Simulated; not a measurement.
# ZrIn: a line through a two-coordinate scan

Aim: follow the energy of ZrIn (P4/mmm, No. 123; 6 atoms in the cell) along one coordinate, slide along a1, with the other held at slide along a2 = 0.000.

Method: DFT PBEsol, scalar-relativistic, plane waves, PAW.

**1. The system as given**

It takes space group P4/mmm (No. 123, tetragonal). The conventional cell has a = 3.116 Å, b = 3.116 Å, c = 4.378 Å, α = 90.00°, β = 90.00°, γ = 90.00°. Around Zr (site symmetry 4/mmm) lie 8 In at 3.11 Å and 4 Zr at 3.12 Å. In (site symmetry 4/mmm) is surrounded by 8 Zr at 3.11 Å and 4 In at 3.12 Å.

As a file:

```
Zr In
1.0
     3.11619    0.00000    0.00000
     0.00000    3.11619    0.00000
     0.00000    0.00000    4.37781
Zr In
1 1
Cartesian
  0.0000 0.0000 0.0000
  1.5581 1.5581 2.1889
```

It goes back to a database entry, which need not be the stable form.

It is the result of an earlier relaxation at this level (volume 21.26 Å³/atom; gap on the mesh: none (metal)).

**2. Plan of the line**

Gamma surface: rigid slide across a plane, one fault a cell; the plane is (1 0 0) of the conventional cell, and the faces at the cut hold Zr and In.

First coordinate, slide along a1: 12 values from 0.000 to 0.917, periodic. Second coordinate, slide along a2: 12 values from 0.000 to 0.917, periodic.

Nothing else is relaxed (rigid halves, spacing across the cut fixed). Energies count from the perfect crystal. Points are written as (first, second).

The two vectors of the plane (Å): (0.000, -3.116, 0.000); (0.000, 0.000, -4.378).

**3. Point (2/12, 0/12) of the map's two axes**

input.yaml reads:

```yaml
crystal:
  lattice:
    - [0.0, -3.1161869068, 0.0]
    - [0.0, 0.0, -4.377809609]
    - [9.3485607203, -0.5193644845, 0.0]
  atoms:
    - { symbol: Zr, position: [0.9583361111, 0.0, 0.2499833333] }
    - { symbol: Zr, position: [0.9027805556, 0.0, 0.5833166667] }
    - { symbol: Zr, position: [0.847225, 0.0, 0.91665] }
    - { symbol: In, position: [0.4861138889, 0.5, 0.0833166667] }
    - { symbol: In, position: [0.4305583333, 0.5, 0.41665] }
    - { symbol: In, position: [0.3750027778, 0.5, 0.7499833333] }
basis:
  ecutwfc: 420
kpoints:
  mp_grid: { grid: [14, 10, 5] }
hamiltonian:
  xc: pbesol
scf:
  occupations: { method: gaussian, width: 0.15 }
output:
  forces: true
  stress: true
  eigenvalues: true
```

Launch:

```sh
dft run input.yaml --threads 4 --pin off --max-ram 8192MiB --backend cpu --events-out ev --progress --plain --runs-dir out
```

The session goes on with these runs: the other points of the line.

Before running it: what results should come out? Wanted: for each run, slide along a1; energy; slope; pressure; largest force on an atom.

**Answer**, as computed:

| slide along a1 | step | energy (meV/Å²) | slope (meV/Å² per unit fraction) | pressure (GPa) | largest force on an atom (eV/Å) |
| --- | --- | --- | --- | --- | --- |
| 0.000 | – | 0 | 0 | 0.01 | 0.00 |
| 0.083 | – | 4.3 | 103 | 0.21 | 0.47 |
| 0.167 | 3 | 17 | 202 | 0.79 | 0.93 |
| 0.250 | 4 | 37 | 264 | 1.69 | 1.33 |
| 0.333 | 5 | 59 | 246 | 2.68 | 1.62 |
| 0.417 | 6 | 75 | 141 | 3.43 | 1.82 |
| 0.500 | 7 | 81 | 0 | 3.70 | 1.89 |
| 0.583 | – | 75 | −141 | 3.43 | 1.82 |
| 0.667 | – | 59 | −246 | 2.68 | 1.62 |
| 0.750 | – | 37 | −264 | 1.69 | 1.33 |
| 0.833 | – | 17 | −202 | 0.79 | 0.93 |
| 0.917 | – | 4.3 | −103 | 0.21 | 0.47 |

Energies count from the perfect crystal. Rows without a step come from runs not printed here or follow by symmetry. Slopes come from the forces and the stress, not from differences of energies.

What this shows: The lowest point of the line is at 0.000, 0 meV/Å² from the zero. The highest point, at 0.500, lies 81 meV/Å² above the lowest. This is one cut through a surface in two coordinates; it holds the map's lowest point.

Cost: 7 timed runs behind this (inputs of 2 to 6 atoms) took 5.1 s to 7 min of wall time each (median 7.2 s), on 4 threads of AMD EPYC 9B45 (Zen 5). Among them: PBEsol cell relaxation (2 atoms), 5.1 s; PBEsol single point (5 runs, 6 atoms), 7 to 12 s each. The times give a sense of scale, and aren't a controlled comparison. The hosts were shared, and the program was a development build.
